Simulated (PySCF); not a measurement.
# C2H6O2Tb (Tb(OCH3)22+): the cost of one run

Computed with PySCF 2.14.0. Level: PBE0, Tb lcecp-2-SVP with ECP53, O def2-SVP, C def2-SVP, H def2-SVP; scalar-relativistic core potentials, no spin–orbit coupling.

1 further run of the same task is left out (for a known fault of the program).

## (1) The starting structure

11 atoms, charge 2, spin multiplicity 1.

Bond lengths: Tb1–O2 1.949 Å, Tb1–O7 1.949 Å, O2–C3 1.410 Å, C3–H4 1.090 Å, C3–H5 1.090 Å, C3–H6 1.090 Å, O7–C8 1.410 Å, C8–H9 1.090 Å, C8–H10 1.090 Å, C8–H11 1.090 Å. Angles: O2–Tb1–O7 131.8°, Tb1–O2–C3 180.0°, O2–C3–H4 109.5°, O2–C3–H5 109.5°, O2–C3–H6 109.5°, H4–C3–H5 109.5°, H4–C3–H6 109.5°, H5–C3–H6 109.5°, Tb1–O7–C8 180.0°, O7–C8–H9 109.5°, O7–C8–H10 109.5°, O7–C8–H11 109.5°, H9–C8–H10 109.5°, H9–C8–H11 109.5°, H10–C8–H11 109.5°.

Geometry (Å):

```
atom    x (Å)    y (Å)   z (Å)
 Tb1   0.0000   0.0000  0.0000
  O2   1.7788   0.0000  0.7961
  C3   3.0658   0.0000  1.3720
  H4   3.8172   0.0000  0.5824
  H5   3.1875   0.8900  1.9894
  H6   3.1875  -0.8900  1.9894
  O7  -1.7788   0.0000  0.7961
  C8  -3.0658   0.0000  1.3720
  H9  -3.8172   0.0000  0.5824
 H10  -3.1875  -0.8900  1.9894
 H11  -3.1875   0.8900  1.9894
```

Formal oxidation states: Tb +4. Each metal's 7 4f electrons lie in its core potential, so multiplicities, spins and levels count the valence alone.

## (2) SCF at the start, singlet

Input file run.py (the lines that set the calculation):

```python
mol = gto.M(atom='''
Tb     0.00000     0.00000     0.00000
O      1.77880     0.00000     0.79610
C      3.06580     0.00000     1.37200
H      3.81720     0.00000     0.58240
H      3.18750     0.89000     1.98940
H      3.18750    -0.89000     1.98940
O     -1.77880     0.00000     0.79610
C     -3.06580     0.00000     1.37200
H     -3.81720     0.00000     0.58240
H     -3.18750    -0.89000     1.98940
H     -3.18750     0.89000     1.98940''',
    basis={'Tb': 'lcecp-2-SVP', 'O': 'def2-SVP', 'C': 'def2-SVP', 'H': 'def2-SVP'},
    ecp={'Tb': 'lcecp-2-SVP'},
    charge=2, spin=0)
mf = dft.RKS(mol, xc='PBE0')
mf.grids.atom_grid = (50, 194)  # f atoms: unpruned, at least (60, 302)
mf = mf.density_fit()  # fitting sets: Tb AutoAux, O def2-universal-JKFIT, C def2-universal-JKFIT, H def2-universal-JKFIT
mf.conv_tol = 1e-08; mf.max_cycle = 55
mf.kernel(dm0)  # dm0: free metal ions and neutral atoms
```

On the command line:

```bash
$ OMP_NUM_THREADS=2 python run.py
```

**Question.** How long does this run take on 2 threads of Arm Neoverse V1, shared host, and how much memory does it need?

About 4.3 s, with a peak of 0.72 GiB.
